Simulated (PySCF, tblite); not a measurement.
# C11H10S: changes of charge

Aim: compute the changes of charge of C11H10S (`CSc1ccc2ccccc2c1`).

Programs: tblite 0.8.0 and PySCF 2.14.0, with routines of our own; each step states its level. All values are computed. Atoms count from 0.

## 1. The starting structure

22 atoms, charge 0, multiplicity 1; geometry from: start built from the parent or by distance geometry.

## 2. Relaxing the molecule with GFN2-xTB

What the job is given:

```
{"job": {"kind": "relax", "xc": "GFN2-xTB", "basis": "xTB"}, "charge": 0, "multiplicity": 1}
C      3.809000    -0.494400    -0.895400
S      3.189000    -1.028600     0.709300
C      1.543600    -0.430100     0.670000
C      1.090800     0.486500     1.626000
C     -0.217000     0.961200     1.635900
C     -1.124900     0.562200     0.617400
C     -2.430200     1.056000     0.578300
C     -3.304400     0.645600    -0.402300
C     -2.887700    -0.275200    -1.379200
C     -1.600300    -0.763800    -1.349800
C     -0.693500    -0.357500    -0.367500
C      0.623400    -0.846700    -0.324700
H      3.634800     0.591300    -0.991600
H      4.869200    -0.705200    -0.979000
H      3.267800    -1.000100    -1.694200
H      1.762700     0.797600     2.455800
H     -0.523000     1.670700     2.400600
H     -2.781100     1.744600     1.337200
H     -4.334700     1.026100    -0.415200
H     -3.576500    -0.589800    -2.144500
H     -1.291000    -1.456200    -2.116700
H      0.953000    -1.555200    -1.072900
```

Launch:

```bash
$ OMP_NUM_THREADS=1 python redox_run.py task.json out
```

One launch serves the whole session: the jobs run in the order shown.

Output:

```text
step      E/eV     max force
  0    -867.36853    2.440
  1    -867.49148    0.845
  2    -867.50960    0.229
  3    -867.51462    0.165
  4    -867.52009    0.186
  5    -867.52317    0.139
  6    -867.52525    0.102
  7    -867.52660    0.090
  8    -867.52773    0.075
  9    -867.52849    0.057
 10    -867.52888    0.037
 11    -867.52906    0.025
 12    -867.52919    0.025
 13    -867.52930    0.024
 14    -867.52940    0.026
 15    -867.52948    0.023
 16    -867.52957    0.026
 17    -867.52968    0.032
 18    -867.52985    0.036
 19    -867.53008    0.039
 20    -867.53033    0.032
 21    -867.53059    0.035
 22    -867.53087    0.049
 23    -867.53116    0.052
 24    -867.53148    0.049
 25    -867.53185    0.043
 26    -867.53227    0.045
 27    -867.53275    0.066
 28    -867.53326    0.072
 29    -867.53381    0.066
 30    -867.53449    0.052
 31    -867.53537    0.058
 32    -867.53641    0.069
 33    -867.53754    0.078
 34    -867.53864    0.074
 35    -867.53957    0.059
 36    -867.54035    0.056
 37    -867.54102    0.064
 38    -867.54164    0.057
 39    -867.54165    0.086
 40    -867.54258    0.062
 41    -867.54301    0.062
 42    -867.54441    0.068
 43    -867.54523    0.078
 44    -867.54675    0.108
 45    -867.54810    0.103
 46    -867.55025    0.128
 47    -867.55178    0.124
 48    -867.55347    0.109
 49    -867.55462    0.134
 50    -867.55617    0.135
 51    -867.55832    0.110
 52    -867.56296    0.216
 53    -867.56514    0.086
 54    -867.56851    0.101
 55    -867.57225    0.360
 56    -867.57630    0.144
 57    -867.57887    0.092
 58    -867.58132    0.241
 59    -867.58351    0.094
 60    -867.58504    0.071
 61    -867.58689    0.056
 62    -867.58768    0.070
 63    -867.58834    0.073
 64    -867.58895    0.059
 65    -867.58951    0.045
 66    -867.59014    0.056
 67    -867.59090    0.071
 68    -867.59175    0.070
 69    -867.59264    0.056
 70    -867.59344    0.069
 71    -867.59410    0.062
 72    -867.59474    0.051
 73    -867.59538    0.057
 74    -867.59608    0.053
 75    -867.59674    0.051
 76    -867.59709    0.040
 77    -867.59739    0.039
 78    -867.59771    0.040
 79    -867.59809    0.045
 80    -867.59847    0.050
 81    -867.59876    0.041
 82    -867.59897    0.030
 83    -867.59918    0.027
 84    -867.59940    0.022
 85    -867.59961    0.032
 86    -867.59982    0.038
 87    -867.60004    0.032
 88    -867.60025    0.032
 89    -867.60041    0.033
 90    -867.60056    0.028
 91    -867.60074    0.030
 92    -867.60100    0.033
 93    -867.60129    0.030
 94    -867.60152    0.030
 95    -867.60168    0.029
 96    -867.60185    0.029
 97    -867.60207    0.028
 98    -867.60229    0.027
 99    -867.60246    0.025
100    -867.60260    0.036
101    -867.60274    0.040
102    -867.60291    0.039
103    -867.60311    0.046
104    -867.60338    0.050
105    -867.60374    0.040
106    -867.60416    0.038
107    -867.60455    0.038
108    -867.60489    0.043
109    -867.60525    0.045
110    -867.60563    0.043
111    -867.60597    0.041
112    -867.60623    0.042
113    -867.60642    0.038
114    -867.60658    0.030
115    -867.60672    0.026
116    -867.60687    0.024
117    -867.60703    0.029
118    -867.60715    0.024
119    -867.60727    0.023
120    -867.60741    0.018
121    -867.60753    0.020
122    -867.60764    0.022
123    -867.60773    0.020
124    -867.60781    0.016
125    -867.60786    0.012
126    -867.60789    0.009
```

Relaxation path: (not every step is listed)

```
step  energy from step 0 (eV)  largest force (eV/Å)
   0                   0.0000                2.4399
   1                  -0.1230                0.8447
   2                  -0.1411                0.2291
   3                  -0.1461                0.1647
   4                  -0.1516                0.1863
   5                  -0.1546                0.1391
   6                  -0.1567                0.1024
   7                  -0.1581                0.0903
   8                  -0.1592                0.0753
  19                  -0.1616                0.0386
  30                  -0.1660                0.0520
  41                  -0.1745                0.0620
  52                  -0.1944                0.2160
  63                  -0.2198                0.0728
  74                  -0.2276                0.0526
  85                  -0.2311                0.0323
  96                  -0.2333                0.0290
 107                  -0.2360                0.0380
 118                  -0.2386                0.0242
 121                  -0.2390                0.0203
 122                  -0.2391                0.0222
 123                  -0.2392                0.0205
 124                  -0.2393                0.0164
 125                  -0.2393                0.0122
 126                  -0.2394                0.0092
```

Close pairs (by a distance rule), those that changed most:

```
  bond  before (Å)  after (Å)  change (Å)
C2–C11       1.418      1.370      -0.048
C3–H15       1.112      1.080      -0.032
 C3–C4       1.391      1.362      -0.029
C7–H18       1.098      1.080      -0.018
C0–H12       1.104      1.086      -0.018
 S1–C2       1.751      1.766      +0.015
C9–C10       1.397      1.410      +0.013
 C0–S1       1.801      1.814      +0.013
```

The end geometry stands in the next job.

## 3. Harmonic vibrations with GFN2-xTB

What the job is given:

```
{"job": {"kind": "ir", "xc": "GFN2-xTB", "basis": "xTB"}, "charge": 0, "multiplicity": 1}
C      3.723402    -0.988352    -0.939342
S      3.336028    -0.179342     0.637809
C      1.587946     0.065453     0.574365
C      1.027016     0.688100     1.710867
C     -0.311588     0.930733     1.774301
C     -1.167034     0.565081     0.710697
C     -2.555235     0.799778     0.743773
C     -3.351928     0.434862    -0.306581
C     -2.793646    -0.184045    -1.434896
C     -1.449735    -0.427271    -1.496253
C     -0.601536    -0.059789    -0.430931
C      0.787793    -0.299669    -0.475419
H      3.459173    -0.335128    -1.765907
H      4.796338    -1.153874    -0.928720
H      3.203259    -1.939547    -1.005686
H      1.685155     0.965194     2.520922
H     -0.737024     1.410627     2.644053
H     -2.980089     1.273885     1.617196
H     -4.415638     0.620240    -0.275016
H     -3.435794    -0.470133    -2.255191
H     -1.017249    -0.904312    -2.364747
H      1.189567    -0.773720    -1.357679
```

Output:

```text
mode    cm-1     km/mol
  1      38.2      3.50
  2      90.0      0.68
  3     151.0      1.26
  4     162.8      0.39
  5     210.5      0.31
  6     256.5      0.68
  7     266.0      0.34
  8     349.0      1.46
  9     356.4      0.01
 10     400.8      0.82
 11     441.7      3.19
 12     478.2      0.67
 13     496.9      0.02
 14     576.9      4.35
 15     590.1      0.16
 16     623.0      4.25
 17     717.2      0.46
 18     734.9      8.51
 19     751.1      2.66
 20     797.7      4.78
 21     823.1     40.02
 22     843.4     11.05
 23     854.5      0.21
 24     875.9      0.06
 25     908.1     24.47
 26     912.6      0.27
 27     920.2      0.26
 28     927.3      0.02
 29     936.5      1.05
 30     951.7      4.12
 31    1080.3      2.46
 32    1099.4     42.10
 33    1144.5      5.78
 34    1170.2      2.07
 35    1180.1      0.41
 36    1221.8      8.47
 37    1227.1      1.32
 38    1263.6      1.16
 39    1310.0      0.66
 40    1329.2      2.08
 41    1366.0      8.01
 42    1401.5      0.09
 43    1420.7     25.52
 44    1442.4      5.59
 45    1452.6      5.89
 46    1453.8      9.09
 47    1502.1      1.52
 48    1564.6      3.59
 49    1595.3     80.97
 50    1609.1      4.01
 51    3025.1      3.21
 52    3032.1      8.15
 53    3056.3      2.61
 54    3066.1     15.03
 55    3069.9      1.90
 56    3074.5     17.31
 57    3079.6     76.73
 58    3089.6     98.29
 59    3091.3     27.78
 60    3094.7     15.97
ZPE 448.336  H(298)-E 478.669  G(298)-E 354.105 kJ/mol  S 417.79 J/(mol K)
```

Which atoms move in the most intense modes:

```
cm⁻¹  km/mol                                   atoms
 823    40.0                      H21 24 %, H15 16 %
 908    24.5     C3 17 %, C11 15 %, C2 14 %, C9 12 %
1099    42.1    C2 31 %, H21 20 %, C3 13 %, H16 10 %
1421    25.5     C4 16 %, C11 13 %, C6 12 %, C5 12 %
1595    81.0              C4 32 %, C3 22 %, C11 17 %
3080    76.7  H19 41 %, H17 20 %, H18 19 %, H20 11 %
3090    98.3            H18 40 %, H19 29 %, H15 10 %
3091    27.8                      H15 67 %, H16 12 %
```

## 4. Geometry optimisation at PBE0-D3(BJ)/def2-SVP

Settings changed since step 3:

```diff
@@ -1,2 +1,2 @@
-{"job": {"kind": "ir", "xc": "GFN2-xTB", "basis": "xTB"}, "charge": 0, "multiplicity": 1}
+{"job": {"xc": "PBE0", "basis": "def2-SVP", "d3": "d3bj", "grid": 1, "kind": "geom"}, "charge": 0, "multiplicity": 1}
 C      3.723402    -0.988352    -0.939342
```

Output:

```text
step   0  E = -822.34751433  max force = 0.015016
step   1  E = -822.34980420  max force = 0.002144
step   2  E = -822.34983642  max force = 0.000502
step   3  E = -822.34983857  max force = 0.000072
optimisation converged
```

Run time: 2.1 min. Hardware: 1 thread of Arm Neoverse V1, shared host; peak memory 1.4 GiB.

The steps of the relaxation:

```
step  energy from step 0 (eV)  largest force component (eV/Å)
   0                   0.0000                          0.7722
   1                  -0.0623                          0.1102
   2                  -0.0632                          0.0258
   3                  -0.0632                          0.0037
```

Close pairs (by a distance rule), those that changed most:

```
  bond  before (Å)  after (Å)  change (Å)
 C0–S1       1.814      1.797      -0.018
C0–H14       1.086      1.100      +0.014
C0–H12       1.086      1.100      +0.014
C3–H15       1.080      1.093      +0.013
C0–H13       1.086      1.098      +0.013
C4–H16       1.081      1.093      +0.012
C6–H17       1.081      1.093      +0.012
 C2–C3       1.412      1.424      +0.012
```

The next job starts from the end point, and lists it.

```
                         at the end point                value
  point group (found at 0.08 Å tolerance)                   Cs
rotational constants (GHz, main isotopes)  2.117, 0.487, 0.397
                        dipole moment (D)                 1.17
```

## 5. Single point (C₁₁H₁₀S): wB97X-D3(BJ)/ma-def2-SVP

Geometry: PBE0-D3(BJ)/def2-SVP.

What the job is given:

```
{"job": {"kind": "sp", "xc": "wB97X", "basis": "ma-def2-SVP", "d3": "d3bj", "grid": 2}, "charge": 0, "multiplicity": 1}
C      3.711054    -0.997657    -0.925912
S      3.357602    -0.178706     0.633640
C      1.617078     0.066302     0.568802
C      1.046827     0.695092     1.712689
C     -0.300021     0.937154     1.777299
C     -1.165851     0.571608     0.712167
C     -2.561592     0.808826     0.751502
C     -3.369173     0.441115    -0.301006
C     -2.808741    -0.181424    -1.439041
C     -1.455866    -0.425024    -1.505186
C     -0.597684    -0.057861    -0.436716
C      0.800263    -0.299281    -0.482033
H      3.457066    -0.360193    -1.785661
H      4.794021    -1.181286    -0.930112
H      3.187629    -1.961931    -1.004937
H      1.698090     0.982507     2.542175
H     -0.725105     1.419790     2.661188
H     -2.988095     1.290896     1.635180
H     -4.444428     0.629170    -0.259841
H     -3.455871    -0.470382    -2.270641
H     -1.023757    -0.906936    -2.386207
H      1.206175    -0.781837    -1.372261
```

Output:

```text
coarse grid: 19776 points
cycle   1  E = -823.0712106807  dE =  2.726e+00  |g| = 3.321e-01  |ddm| = 1.720e+01
cycle   2  E = -823.1085116700  dE = -3.730e-02  |g| = 1.728e-01  |ddm| = 9.360e+00
cycle   3  E = -823.1150941164  dE = -6.582e-03  |g| = 7.565e-02  |ddm| = 1.925e+00
cycle   4  E = -823.1167258652  dE = -1.632e-03  |g| = 2.072e-02  |ddm| = 8.543e-01
cycle   5  E = -823.1168523969  dE = -1.265e-04  |g| = 5.427e-03  |ddm| = 2.748e-01
cycle   6  E = -823.1168655669  dE = -1.317e-05  |g| = 1.750e-03  |ddm| = 7.672e-02
cycle   7  E = -823.1168680121  dE = -2.445e-06  |g| = 7.827e-04  |ddm| = 2.403e-02
final grid: 188760 points
cycle   8  E = -823.2052212387  dE = -2.409e-05  |g| = 2.882e-03  |ddm| = 2.492e-01
cycle   9  E = -823.2052225088  dE = -1.270e-06  |g| = 2.130e-03  |ddm| = 4.160e-02
cycle  10  E = -823.2052236728  dE = -1.164e-06  |g| = 2.956e-04  |ddm| = 1.364e-02
cycle  11  E = -823.2052236982  dE = -2.539e-08  |g| = 1.932e-04  |ddm| = 3.091e-03
cycle  12  E = -823.2052237101  dE = -1.192e-08  |g| = 3.409e-05  |ddm| = 1.597e-03
cycle  13  E = -823.2052237111  dE = -9.513e-10  |g| = 1.779e-05  |ddm| = 4.368e-04
converged SCF energy = -823.2052237111
```

Wall time 41 s (1 thread of Arm Neoverse V1, shared host); peak memory 1.4 GiB.

## 6. Single point (C₁₁H₁₀S+ (doublet)): wB97X-D3(BJ)/ma-def2-SVP

Geometry: PBE0-D3(BJ)/def2-SVP, that of another charge or spin state.

Settings changed since step 5:

```diff
@@ -1,2 +1,2 @@
-{"job": {"kind": "sp", "xc": "wB97X", "basis": "ma-def2-SVP", "d3": "d3bj", "grid": 2}, "charge": 0, "multiplicity": 1}
+{"job": {"kind": "sp", "xc": "wB97X", "basis": "ma-def2-SVP", "d3": "d3bj", "grid": 2}, "charge": 1, "multiplicity": 2}
 C      3.711054    -0.997657    -0.925912
```

Output:

```text
final grid: 188760 points
cycle   1  E = -822.9081486964  dE = -1.668e-02  |g| = 1.262e-01  |ddm| = 2.358e+00
cycle   2  E = -822.9105068948  dE = -2.358e-03  |g| = 1.171e-01  |ddm| = 2.278e+00
cycle   3  E = -822.9181301003  dE = -7.623e-03  |g| = 1.938e-02  |ddm| = 8.413e-01
cycle   4  E = -822.9184785635  dE = -3.485e-04  |g| = 7.653e-03  |ddm| = 1.230e-01
cycle   5  E = -822.9187033912  dE = -2.248e-04  |g| = 4.655e-03  |ddm| = 1.233e-01
cycle   6  E = -822.9187704541  dE = -6.706e-05  |g| = 2.645e-03  |ddm| = 4.797e-02
cycle   7  E = -822.9188116477  dE = -4.119e-05  |g| = 1.666e-03  |ddm| = 3.801e-02
cycle   8  E = -822.9188273187  dE = -1.567e-05  |g| = 1.184e-03  |ddm| = 1.569e-02
cycle   9  E = -822.9188360237  dE = -8.705e-06  |g| = 6.833e-04  |ddm| = 1.319e-02
cycle  10  E = -822.9188397172  dE = -3.694e-06  |g| = 5.060e-04  |ddm| = 9.163e-03
cycle  11  E = -822.9188421088  dE = -2.392e-06  |g| = 3.606e-04  |ddm| = 8.049e-03
cycle  12  E = -822.9188435935  dE = -1.485e-06  |g| = 2.273e-04  |ddm| = 7.982e-03
cycle  13  E = -822.9188444827  dE = -8.892e-07  |g| = 1.670e-04  |ddm| = 6.895e-03
cycle  14  E = -822.9188448869  dE = -4.042e-07  |g| = 1.125e-04  |ddm| = 4.438e-03
cycle  15  E = -822.9188450634  dE = -1.765e-07  |g| = 7.524e-05  |ddm| = 3.031e-03
cycle  16  E = -822.9188451364  dE = -7.295e-08  |g| = 4.260e-05  |ddm| = 2.559e-03
cycle  17  E = -822.9188451474  dE = -1.102e-08  |g| = 2.753e-05  |ddm| = 7.751e-04
cycle  18  E = -822.9188451513  dE = -3.903e-09  |g| = 1.592e-05  |ddm| = 7.233e-04
converged SCF energy = -822.9188451513
```

Run time: 1.9 min. Hardware: 1 thread of Arm Neoverse V1, shared host; peak memory 1.6 GiB.

## 7. Geometry optimisation with GFN2-xTB

This step treats C₁₁H₁₀S+ (doublet), labelled `CS[C]1C=c2ccccc2=C[CH+]1` (the label fixes atoms and charge, not where charge and spin sit).

What the job is given:

```
{"job": {"kind": "relax", "xc": "GFN2-xTB", "basis": "xTB"}, "charge": 1, "multiplicity": 2}
C      3.727300    -1.003800    -0.931200
S      3.346900    -0.170100     0.610600
C      1.634500     0.058700     0.572000
C      1.044300     0.709700     1.692100
C     -0.303200     0.933300     1.788600
C     -1.176800     0.569900     0.703400
C     -2.561200     0.814700     0.740500
C     -3.357700     0.450100    -0.296000
C     -2.799700    -0.188300    -1.440300
C     -1.465200    -0.427700    -1.499900
C     -0.604600    -0.061800    -0.443600
C      0.791800    -0.306000    -0.482200
H      3.445900    -0.357800    -1.769100
H      4.801400    -1.183200    -0.939000
H      3.180200    -1.945000    -1.004400
H      1.691700     0.984400     2.563200
H     -0.723900     1.426000     2.664200
H     -2.991600     1.279500     1.631700
H     -4.446500     0.635000    -0.251500
H     -3.446600    -0.467500    -2.261800
H     -1.031300    -0.894400    -2.381100
H      1.203200    -0.777000    -1.373000
```

Output:

```text
step      E/eV     max force
  0    -855.32126    1.777
  1    -855.40682    0.762
  2    -855.42694    0.265
  3    -855.43664    0.208
  4    -855.44139    0.174
  5    -855.44446    0.129
  6    -855.44561    0.073
  7    -855.44653    0.076
  8    -855.44725    0.068
  9    -855.44775    0.043
 10    -855.44799    0.036
 11    -855.44811    0.028
 12    -855.44819    0.024
 13    -855.44826    0.017
 14    -855.44831    0.015
 15    -855.44834    0.015
 16    -855.44837    0.013
 17    -855.44839    0.013
 18    -855.44841    0.011
 19    -855.44844    0.013
 20    -855.44847    0.012
 21    -855.44850    0.011
 22    -855.44854    0.012
 23    -855.44857    0.012
 24    -855.44860    0.011
 25    -855.44863    0.010
 26    -855.44865    0.011
 27    -855.44867    0.009
```

The steps of the relaxation:

```
step  energy from step 0 (eV)  largest force (eV/Å)
   0                   0.0000                1.7774
   1                  -0.0856                0.7620
   2                  -0.1057                0.2653
   3                  -0.1154                0.2083
   4                  -0.1201                0.1742
   5                  -0.1232                0.1289
   6                  -0.1243                0.0728
   7                  -0.1253                0.0763
   8                  -0.1260                0.0684
   9                  -0.1265                0.0434
  10                  -0.1267                0.0355
  11                  -0.1268                0.0279
  12                  -0.1269                0.0237
  13                  -0.1270                0.0171
  14                  -0.1270                0.0149
  15                  -0.1271                0.0146
  16                  -0.1271                0.0135
  17                  -0.1271                0.0130
  18                  -0.1271                0.0108
  19                  -0.1272                0.0125
  20                  -0.1272                0.0124
  21                  -0.1272                0.0114
  22                  -0.1273                0.0119
  23                  -0.1273                0.0121
  24                  -0.1273                0.0110
  25                  -0.1274                0.0105
  26                  -0.1274                0.0112
  27                  -0.1274                0.0091
```

Distances of close pairs at the start and the end, largest changes first:

```
   bond  before (Å)  after (Å)  change (Å)
 C3–H15       1.120      1.079      -0.041
  C6–C7       1.357      1.385      +0.028
 C7–H18       1.105      1.079      -0.026
  C7–C8       1.424      1.400      -0.024
C10–C11       1.418      1.396      -0.022
  C4–C5       1.440      1.422      -0.018
 C6–H17       1.093      1.080      -0.014
  C8–C9       1.357      1.370      +0.013
```

The final coordinates are the input of the step that follows.

(Continued in part 2 of 3.)
